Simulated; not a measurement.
Crystal: FeCu.

```
Fe Cu
1.0
     0.00000    2.16966    2.16966
     2.16966    0.00000    2.16966
     2.16966    2.16966    0.00000
Fe Cu
1 1
Direct
  0.50000 0.50000 0.50000
  0.00000 0.00000 0.00000
```

The cell was built by a generator and needn't be a form met in nature.

```yaml
Program: an electronic-structure code
Task: single point
Functional: PBE
Potentials_or_basis: all-electron LAPW, scalar-relativistic
Cutoff: 424 eV (chosen from the basis error)
Basis_error_allowed: 0.001 eV/atom
k_mesh: 11 × 11 × 11
Occupations: fermi-dirac, width 0.05 eV
Spin: collinear spin, ferromagnetic start
Starting_moments: "[3.0, 0.6] μB"
```

On this cell: pressure 76.8 GPa; largest force zero by symmetry; net moment 2.68 μB per cell; site moments Fe +2.45; Cu +0.25 μB; band gap on the k mesh none (metal or under the smearing width).

The same run follows on a disturbed copy (atoms moved at random, drawn with an rms of 0.05 Å):

```
Fe Cu
1.0
     0.00000    2.16966    2.16966
     2.16966    0.00000    2.16966
     2.16966    2.16966    0.00000
Fe Cu
1 1
Cartesian
  2.1279 2.1368 2.1474
  -0.0054 -0.0324 -0.0266
```

What does the disturbed cell give?

The energy (extrapolated to zero smearing) moves by +5.7 meV/atom; pressure 76.9 GPa; largest force 0.611 eV/Å; net moment 2.68 μB per cell; site moments Fe +2.43; Cu +0.25 μB; band gap on the k mesh none (metal or under the smearing width).

Forces in eV/Å, atoms in the order of the input:
```
Fe   0.606  0.008 -0.073
Cu  -0.606 -0.008  0.073
```

Stress tensor (GPa, compression positive):
```
77.52 -0.01  0.05
-0.01 76.62  0.00
 0.05  0.00 76.63
```

Caveats: the pressure on the cell as given is tens of GPa (some runs); the cell as given lies far from equilibrium (some runs).

Timing: of two timed runs behind this (PBE single point; inputs of 2 atoms), the shorter took 24 s of wall time and the longer 6.9 min, on 2 threads of Arm Neoverse V1. Launch command: `dft run input.yaml --threads 2 --pin off --max-ram 6144MiB --backend cpu --events-out ev --progress --plain --runs-dir out`. The hosts were shared, so the times are rough. The program was a development build.
